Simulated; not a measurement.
# Ga16H4N16 slab, Ga16H6N16 slab, H2 in a box: single point and relaxing the atoms, part 2 of 2

The task, for Ga16H4N16 slab, Ga16H6N16 slab, H2 in a box: 7 runs in a chain (single point and relaxing the atoms).

DFT PBE+D3(BJ), scalar-relativistic, plane waves, PAW. Earlier steps stand in the parts before.

## (5) Single point

The input, input.yaml:

```yaml
crystal:
  lattice:
    - [6.378, 0.0, 0.0]
    - [0.0, 5.185, 0.0]
    - [0.0, 0.0, 25.20585]
  atoms:
    - { symbol: "N", position: [0.4999974914, 0.1315369335, 0.3180447396] }
    - { symbol: Ga, position: [0.4999968642, 0.5141101254, 0.3134835366] }
    - { symbol: Ga, position: [0.25, 0.0, 0.3539089933] }
    - { symbol: "N", position: [0.25, 0.623, 0.3539089933] }
    - { symbol: "N", position: [0.2501605519, 0.1243394407, 0.4270405878] }
    - { symbol: Ga, position: [0.2501417372, 0.5031934426, 0.4272959254] }
    - { symbol: Ga, position: [-6.33427e-05, 0.0013662488, 0.4642982482] }
    - { symbol: "N", position: [-5.56601e-05, 0.6238445516, 0.464832886] }
    - { symbol: "N", position: [0.4998858576, 0.124792864, 0.5385469246] }
    - { symbol: Ga, position: [0.4998820947, 0.504421215, 0.5393314647] }
    - { symbol: Ga, position: [0.2485313578, -0.0004038573, 0.5745096079] }
    - { symbol: "N", position: [0.2491012857, 0.6231515911, 0.5763060163] }
    - { symbol: "N", position: [0.2479396362, 0.1277068467, 0.6500161272] }
    - { symbol: Ga, position: [0.2502822201, 0.507021215, 0.6529515569] }
    - { symbol: Ga, position: [-0.0001420508, -0.0205575699, 0.681907216] }
    - { symbol: "N", position: [-0.0001923801, 0.6210063645, 0.6885269094] }
    - { symbol: H, position: [0.5000003136, 0.0593712633, 0.2801257248] }
    - { symbol: H, position: [0.500011132, 0.608, 0.2541706786] }
    - { symbol: "N", position: [0.9999974914, 0.1315550627, 0.3180777478] }
    - { symbol: Ga, position: [0.9999974914, 0.5140985535, 0.3135128155] }
    - { symbol: Ga, position: [0.75, 0.0, 0.3539089933] }
    - { symbol: "N", position: [0.75, 0.623, 0.3539089933] }
    - { symbol: "N", position: [0.749724365, 0.1243394407, 0.4270403894] }
    - { symbol: Ga, position: [0.7497566635, 0.5031936355, 0.4272964411] }
    - { symbol: Ga, position: [0.499937598, 0.001446866, 0.4646290048] }
    - { symbol: "N", position: [0.4999402634, 0.6237072324, 0.4650802889] }
    - { symbol: "N", position: [0.9998871119, 0.1253583414, 0.5380713604] }
    - { symbol: Ga, position: [0.9998932267, 0.5044628737, 0.5389751982] }
    - { symbol: Ga, position: [0.7512403575, -0.0004044359, 0.5745098063] }
    - { symbol: "N", position: [0.7506629037, 0.6231515911, 0.5762990734] }
    - { symbol: "N", position: [0.7517768893, 0.127709161, 0.650016762] }
    - { symbol: Ga, position: [0.7493846033, 0.5070287367, 0.6529391391] }
    - { symbol: Ga, position: [0.4998604578, -0.0280933462, 0.6755493268] }
    - { symbol: "N", position: [0.4998392913, 0.6231737705, 0.6869471968] }
    - { symbol: H, position: [1.0000004704, 0.0593386692, 0.280162502] }
    - { symbol: H, position: [1.0000106616, 0.6079976856, 0.2542001162] }
    - { symbol: H, position: [-0.0001666667, 0.2094177435, 0.7464657213] }
    - { symbol: H, position: [-0.0002251489, 1.3554769527, 0.7324727791] }
scf:
  occupations: { method: fixed }
output:
  forces: true
hamiltonian:
  xc: pbe
  dispersion: d3bj
kpoints:
  mp_grid: { grid: [4, 4, 1] }
efield:
  axis: 3
  dipole_correction: true
```

Command:

```console
$ dft run input.yaml --threads 8 --pin off --max-ram 15360MiB --backend cpu --events-out ev --progress --plain --runs-dir out
```

The log of the run (excerpt; [...] marks lines left out):

```text
Warning: RAYON_NUM_THREADS=8 ignored (pool sized by the plan → 8); use --threads N
[...]
Pseudopotentials: kind: paw
Pseudopotential: N, paw, valence charge 5, recommended cutoff 420 eV (normal), N.paw
Pseudopotential: Ga, paw, valence charge 13, recommended cutoff 420 eV (normal), Ga.paw
Pseudopotential: H, paw, valence charge 1, recommended cutoff 420 eV (normal), H.paw
Functional definition: PBE
[...]
Crystal: 38 atoms, lattice volume = 833.556 Å³
Basis set: ecut = 420 eV, 16337 PW (Γ), exchange–correlation on 90×72×360 points (8 copies of the dense FFT grid, shifted against one another)
Bands: 185, of which v1, the nominal top of the filled ones, is band 147 counted from 1 (146 counted from 0)
Symmetry: 1 space group operations
Space group: P1 (ITA 1), of the structure as read, at distance tolerance 9.4e-5 Å
k-points: 10 of 16 (time reversal used)
[...]
SCF converged after 9 iterations
Free energy (F): -66785.487615 eV
[...]
E sigma→0 (E₀):  -66785.487615 eV
Fermi energy:    1.352058 eV
Dipole field:    D = 0.001739 V/Å  (p = 0.008012 e·Å, saw-weighted, corrected)
Work function:   Φ+ = 5.4717 eV   Φ− = 5.5155 eV
Levels:          The Fermi level and band energies are counted from a zero that moves with the ramp; work functions are not
[...]
--- Forces (eV/Å), atoms counted from 1 ---
  atom   1  N      0.00008455     0.00059447     0.04612492
  atom   2  Ga     0.00022606    -0.00001504     0.09052459
  atom   3  Ga     0.01174578    -0.11601504     0.17753158
  atom   4  N      0.00695277     0.11985087    -0.08683440
  atom   5  N      0.00052368     0.00138827     0.00810369
  atom   6  Ga    -0.00131203    -0.00213869     0.03118786
  atom   7  Ga     0.00014597     0.00013828     0.01287463
  atom   8  N      0.00006135     0.00068769     0.00360900
[...]
--- Band table (eV; the first three rows and the last of 10) ---
[...]
```

It took 27 s on 8 threads of Intel Xeon Platinum 8259CL at 2.50GHz (Skylake/Cascade Lake), shared host; peak memory 4.6 GiB.

## (6) Single point

The input, input.yaml:

```yaml
crystal:
  lattice:
    - [6.378, 0.0, 0.0]
    - [0.0, 5.185, 0.0]
    - [0.0, 0.0, 25.20585]
  atoms:
    - { symbol: "N", position: [0.4999965506, 0.1315409836, 0.3180520792] }
    - { symbol: Ga, position: [0.4999982753, 0.5141022179, 0.3134919076] }
    - { symbol: Ga, position: [0.25, 0.0, 0.3539089933] }
    - { symbol: "N", position: [0.25, 0.623, 0.3539089933] }
    - { symbol: "N", position: [0.2500545626, 0.1247789778, 0.4269853625] }
    - { symbol: Ga, position: [0.2500467231, 0.5035799421, 0.4272763664] }
    - { symbol: Ga, position: [-3.6375e-05, 0.0018729026, 0.4642640498] }
    - { symbol: "N", position: [-2.97899e-05, 0.6244260366, 0.4648168183] }
    - { symbol: "N", position: [0.4999415177, 0.1261500482, 0.5382326722] }
    - { symbol: Ga, position: [0.4999407338, 0.5057292189, 0.5391772545] }
    - { symbol: Ga, position: [0.2493935403, 0.0004852459, 0.5741035117] }
    - { symbol: "N", position: [0.2497017874, 0.6244287367, 0.5761483544] }
    - { symbol: "N", position: [0.2492345563, 0.1306927676, 0.6498446988] }
    - { symbol: Ga, position: [0.2499766384, 0.5087942141, 0.6532358956] }
    - { symbol: Ga, position: [-7.47883e-05, -0.0235037608, 0.6783570084] }
    - { symbol: "N", position: [-8.29414e-05, 0.624683703, 0.6875376549] }
    - { symbol: H, position: [0.4999883976, 0.059353134, 0.280134691] }
    - { symbol: H, position: [0.5000006272, 0.607987271, 0.254178891] }
    - { symbol: "N", position: [0.9999967074, 0.1315467695, 0.3180628307] }
    - { symbol: Ga, position: [0.999997805, 0.5140985535, 0.3135011515] }
    - { symbol: Ga, position: [0.75, 0.0, 0.3539089933] }
    - { symbol: "N", position: [0.75, 0.623, 0.3539089933] }
    - { symbol: "N", position: [0.7498742553, 0.1247791707, 0.4269854815] }
    - { symbol: Ga, position: [0.7498958921, 0.5035793635, 0.4272768425] }
    - { symbol: Ga, position: [0.499963625, 0.0018648023, 0.4644009228] }
    - { symbol: "N", position: [0.4999695829, 0.6243415622, 0.4649027508] }
    - { symbol: "N", position: [0.9999419881, 0.1265014465, 0.5380487466] }
    - { symbol: Ga, position: [0.9999484164, 0.50584108, 0.5390587899] }
    - { symbol: Ga, position: [0.7504873001, 0.000487946, 0.5741031546] }
    - { symbol: "N", position: [0.7501829727, 0.6244268081, 0.5761474023] }
    - { symbol: "N", position: [0.7506190028, 0.1306919961, 0.6498436672] }
    - { symbol: Ga, position: [0.7498708059, 0.5087965284, 0.6532279213] }
    - { symbol: Ga, position: [0.4999270931, -0.0271085824, 0.6757144472] }
    - { symbol: "N", position: [0.4999266228, 0.6246603664, 0.6870805785] }
    - { symbol: H, position: [0.9999874569, 0.0593448409, 0.280146593] }
    - { symbol: H, position: [1.0000004704, 0.6079876567, 0.25418873] }
    - { symbol: H, position: [-1.42678e-05, 0.1893760849, 0.7559551453] }
    - { symbol: H, position: [-7.74537e-05, 1.3226761813, 0.7414086412] }
scf:
  occupations: { method: fixed }
output:
  forces: true
hamiltonian:
  xc: pbe
  dispersion: d3bj
kpoints:
  mp_grid: { grid: [4, 4, 1] }
efield:
  axis: 3
  dipole_correction: true
```

Command:

```console
$ dft run input.yaml --threads 8 --pin off --max-ram 15360MiB --backend cpu --events-out ev --progress --plain --runs-dir out
```

The log of the run (excerpt; [...] marks lines left out):

```text
Warning: RAYON_NUM_THREADS=8 ignored (pool sized by the plan → 8); use --threads N
[...]
Pseudopotentials: kind: paw
Pseudopotential: N, paw, valence charge 5, recommended cutoff 420 eV (normal), N.paw
Pseudopotential: Ga, paw, valence charge 13, recommended cutoff 420 eV (normal), Ga.paw
Pseudopotential: H, paw, valence charge 1, recommended cutoff 420 eV (normal), H.paw
Functional definition: PBE
[...]
Crystal: 38 atoms, lattice volume = 833.556 Å³
Basis set: ecut = 420 eV, 16337 PW (Γ), exchange–correlation on 90×72×360 points (8 copies of the dense FFT grid, shifted against one another)
Bands: 185, of which v1, the nominal top of the filled ones, is band 147 counted from 1 (146 counted from 0)
Symmetry: 1 space group operations
Space group: P1 (ITA 1), of the structure as read, at distance tolerance 9.4e-5 Å
k-points: 10 of 16 (time reversal used)
[...]
SCF converged after 9 iterations
Free energy (F): -66785.515557 eV
[...]
E sigma→0 (E₀):  -66785.515557 eV
Fermi energy:    1.373927 eV
Dipole field:    D = 0.002963 V/Å  (p = 0.013651 e·Å, saw-weighted, corrected)
Work function:   Φ+ = 5.4218 eV   Φ− = 5.4964 eV
Levels:          The Fermi level and band energies are counted from a zero that moves with the ramp; work functions are not
[...]
--- Forces (eV/Å), atoms counted from 1 ---
  atom   1  N      0.00009110     0.00030001     0.04565020
  atom   2  Ga     0.00009065     0.00040353     0.09009045
  atom   3  Ga     0.00413131    -0.11355898     0.16230735
  atom   4  N      0.00194273     0.12866074    -0.10078589
  atom   5  N      0.00000806     0.00209990     0.00881342
  atom   6  Ga    -0.00044155    -0.00177097     0.03184274
  atom   7  Ga    -0.00001040     0.00153173     0.01144662
  atom   8  N     -0.00007351     0.00105003     0.00365672
[...]
--- Band table (eV; the first three rows and the last of 10) ---
[...]
```

Wall time 27 s (8 threads of Intel Xeon Platinum 8259CL at 2.50GHz (Skylake/Cascade Lake), shared host); peak memory 4.7 GiB.

## (7) Single point

The input, input.yaml:

```yaml
crystal:
  lattice:
    - [6.378, 0.0, 0.0]
    - [0.0, 5.185, 0.0]
    - [0.0, 0.0, 25.20585]
  atoms:
    - { symbol: "N", position: [0.5, 0.1315782064, 0.3180770337] }
    - { symbol: Ga, position: [0.5, 0.5141270974, 0.3135133709] }
    - { symbol: Ga, position: [0.25, 0.0, 0.3539089933] }
    - { symbol: "N", position: [0.25, 0.623, 0.3539089933] }
    - { symbol: "N", position: [0.2500395108, 0.1242972035, 0.4270614163] }
    - { symbol: Ga, position: [0.2500340232, 0.5032345227, 0.4273599581] }
    - { symbol: Ga, position: [0.0, 0.0011627772, 0.4644007641] }
    - { symbol: "N", position: [0.0, 0.6235980714, 0.465015542] }
    - { symbol: "N", position: [0.5, 0.1248528447, 0.5383856129] }
    - { symbol: Ga, position: [0.5, 0.5045365477, 0.5394274742] }
    - { symbol: Ga, position: [0.2497734399, -0.0016362584, 0.5742211431] }
    - { symbol: "N", position: [0.2498900909, 0.6224430087, 0.5765093024] }
    - { symbol: "N", position: [0.2495867043, 0.1280432015, 0.6502959035] }
    - { symbol: Ga, position: [0.2496870492, 0.5055188042, 0.6539979013] }
    - { symbol: Ga, position: [0.0, -0.0299330762, 0.6772326662] }
    - { symbol: "N", position: [0.0, 0.6209461909, 0.6879741409] }
    - { symbol: H, position: [0.5, 0.0593558341, 0.2801614308] }
    - { symbol: H, position: [0.5, 0.6079855352, 0.2541955935] }
    - { symbol: "N", position: [1.0, 0.1315791707, 0.3180819929] }
    - { symbol: Ga, position: [1.0, 0.5141249759, 0.3135172192] }
    - { symbol: Ga, position: [0.75, 0.0, 0.3539089933] }
    - { symbol: "N", position: [0.75, 0.623, 0.3539089933] }
    - { symbol: "N", position: [0.7499604892, 0.1242972035, 0.4270614163] }
    - { symbol: Ga, position: [0.7499659768, 0.5032345227, 0.4273599581] }
    - { symbol: Ga, position: [0.5, 0.0011618129, 0.4644609089] }
    - { symbol: "N", position: [0.5, 0.6235620058, 0.4650561278] }
    - { symbol: "N", position: [1.0, 0.1249891996, 0.5383002755] }
    - { symbol: Ga, position: [1.0, 0.5045816779, 0.5393674088] }
    - { symbol: Ga, position: [0.7502265601, -0.0016362584, 0.5742211431] }
    - { symbol: "N", position: [0.7501099091, 0.6224430087, 0.5765093024] }
    - { symbol: "N", position: [0.7504132957, 0.1280432015, 0.6502959035] }
    - { symbol: Ga, position: [0.7503129508, 0.5055188042, 0.6539979013] }
    - { symbol: Ga, position: [0.5, -0.0304923819, 0.6762065949] }
    - { symbol: "N", position: [0.5, 0.6215654773, 0.6875358696] }
    - { symbol: H, position: [1.0, 0.0593562199, 0.2801664693] }
    - { symbol: H, position: [1.0, 0.6079760849, 0.2541993228] }
    - { symbol: H, position: [0.0, 0.1382682739, 0.7749008663] }
    - { symbol: H, position: [0.0, 1.2694700096, 0.7613465922] }
scf:
  occupations: { method: fixed }
output:
  forces: true
hamiltonian:
  xc: pbe
  dispersion: d3bj
kpoints:
  mp_grid: { grid: [4, 4, 1] }
efield:
  axis: 3
  dipole_correction: true
```

Command:

```console
$ dft run input.yaml --threads 8 --pin off --max-ram 15360MiB --backend cpu --events-out ev --progress --plain --runs-dir out
```

The log of the run (excerpt; [...] marks lines left out):

```text
[...]
SCF converged after 9 iterations
Free energy (F): -66785.520096 eV
[...]
E sigma→0 (E₀):  -66785.520096 eV
Fermi energy:    1.378702 eV
Dipole field:    D = 0.002202 V/Å  (p = 0.010143 e·Å, saw-weighted, corrected)
Work function:   Φ+ = 5.4229 eV   Φ− = 5.4784 eV
Levels:          The Fermi level and band energies are counted from a zero that moves with the ramp; work functions are not
[...]
--- Forces (eV/Å), atoms counted from 1 ---
  atom   1  N      0.00000000    -0.00073078     0.04450509
  atom   2  Ga     0.00000000     0.00043127     0.08829861
  atom   3  Ga     0.00215595    -0.11790949     0.18078452
  atom   4  N      0.00102158     0.11834732    -0.07206840
  atom   5  N      0.00018727     0.00128669     0.00819488
  atom   6  Ga    -0.00010998    -0.00173467     0.02912210
  atom   7  Ga     0.00000000    -0.00081595     0.01223228
  atom   8  N      0.00000000     0.00101027     0.00377081
[...]
--- Band table (eV; the first three rows and the last of 9) ---
[...]
```

Wall time 23 s (8 threads of Intel Xeon Platinum 8259CL at 2.50GHz (Skylake/Cascade Lake), shared host); peak memory 4.3 GiB.

## (8) Relaxing the atoms: H2 in a box

The input, input.yaml:

```yaml
crystal:
  lattice:
    - [10.0, 0.0, 0.0]
    - [0.0, 10.5, 0.0]
    - [0.0, 0.0, 11.0]
  atoms:
    - { symbol: H, position: [0.0, 0.0, 0.0] }
    - { symbol: H, position: [0.0, 0.0, 0.0681818182] }
scf:
  occupations: { method: fixed }
output:
  forces: true
hamiltonian:
  xc: pbe
  dispersion: d3bj
kpoints:
  mp_grid: { grid: [1, 1, 1] }
relax:
  f_tol: 0.003
  max_steps: 80
```

Command:

```console
$ dft run input.yaml --threads 8 --pin off --max-ram 15360MiB --backend cpu --events-out ev --progress --plain --runs-dir out
```

The log of the run (excerpt; [...] marks lines left out):

```text
Warning: RAYON_NUM_THREADS=8 ignored (pool sized by the plan → 8); use --threads N
[...]
Pseudopotentials: kind: paw
Pseudopotential: H, paw, valence charge 1, recommended cutoff 420 eV (normal), H.paw
Functional definition: PBE
[...]
Crystal: 2 atoms, lattice volume = 1155.000 Å³
Basis set: ecut = 420 eV, 22603 PW (Γ), exchange–correlation on 144×144×150 points (8 copies of the dense FFT grid, shifted against one another)
Bands: 5, of which v1, the nominal top of the filled ones, is band 1 counted from 1 (0 counted from 0)
Symmetry: 8 space group operations
Space group: Pmmm (ITA 47), of the structure as read, at distance tolerance 1.0e-4 Å
k-points: 1
[...]
SCF iter   1: F=—  HF=-31.746645 eV  |F-HF|=—  |Δ(HF+E_count)|=         —  Δρ=1.04e-4  dr2=9.50e-5  ethr=1.77e-3  ⟨swp⟩=6.0  Hψ=47  notcnv=0  defer=1
[...]
relax step   1: F+E_penalty+E_count = -31.74696257 eV  Δ(F+E_penalty+E_count) = +0.000e0 eV  max|allowed force component| = 1.034e-2 eV/Å  Δτ_max = 0.0000 Å  (6 SCF iters, dr2 threshold 2.25e-7 eV, accepted)
[...]
relax step   2: F+E_penalty+E_count = -31.74696412 eV  Δ(F+E_penalty+E_count) = -1.544e-6 eV  max|allowed force component| = 4.881e-4 eV/Å  Δτ_max = 0.0001 Å  (3 SCF iters, accepted)
SCF converged after 3 iterations
Free energy (F): -31.746964 eV
[...]
E sigma→0 (E₀):  -31.746964 eV
Fermi energy:    -10.306388 eV
[...]
--- Forces (eV/Å), atoms counted from 1 ---
  atom   1  H     -0.00000000     0.00000000    -0.00048808
  atom   2  H     -0.00000000     0.00000000     0.00048808
[...]
--- Relaxed structure (2 steps of the walk, 2 accepted, 0 SCFs on fresh bases) ---
  F+E_penalty+E_count = -31.74696412 eV   max|allowed force component| = 4.881e-4 eV/Å
  atoms:
    - { symbol: H, position: [0.0, 0.0, -1.2939493793165117e-5] }
    - { symbol: H, position: [0.0, 0.0, 0.06819475769379316] }
```

Wall time 1.1 s (8 threads of Intel Xeon Platinum 8259CL at 2.50GHz (Skylake/Cascade Lake), shared host); peak memory 0.56 GiB.

Step by step:

| step | energy from step 1 (eV/cell) | largest force component (eV/Å) |
| --- | --- | --- |
| 1 | 0.0000 | 0.0103 |
| 2 | 0.0000 | 0.0005 |

Step 1 is the start.

## (9) Summary of results

The summary covers parts 1 to 2.

```
step          system  k mesh  energy above the lowest (eV)  gap on the mesh (eV)   time
   2  Ga16H4N16 slab   4×4×1                           n/a                  1.75   27 s
   3  Ga16H6N16 slab   4×4×1                         0.000                  2.29   27 s
   4  Ga16H6N16 slab   4×4×1                         1.193                  2.29   30 s
   5  Ga16H6N16 slab   4×4×1                         1.812                  2.10   27 s
   6  Ga16H6N16 slab   4×4×1                         1.784                  2.00   27 s
   7  Ga16H6N16 slab   4×4×1                         1.780                  1.88   23 s
   8     H2 in a box   1×1×1                           n/a                   n/a  1.1 s
```

Energies compare only among runs of one formula, size, charge, level and basis; each such set counts from its lowest member.

**Reading.** The values hold for the settings typed; their convergence was not tested in this session.

These are semilocal Kohn-Sham gaps, which aren't the measured quantity. Such gaps usually fall short of the measured ones.
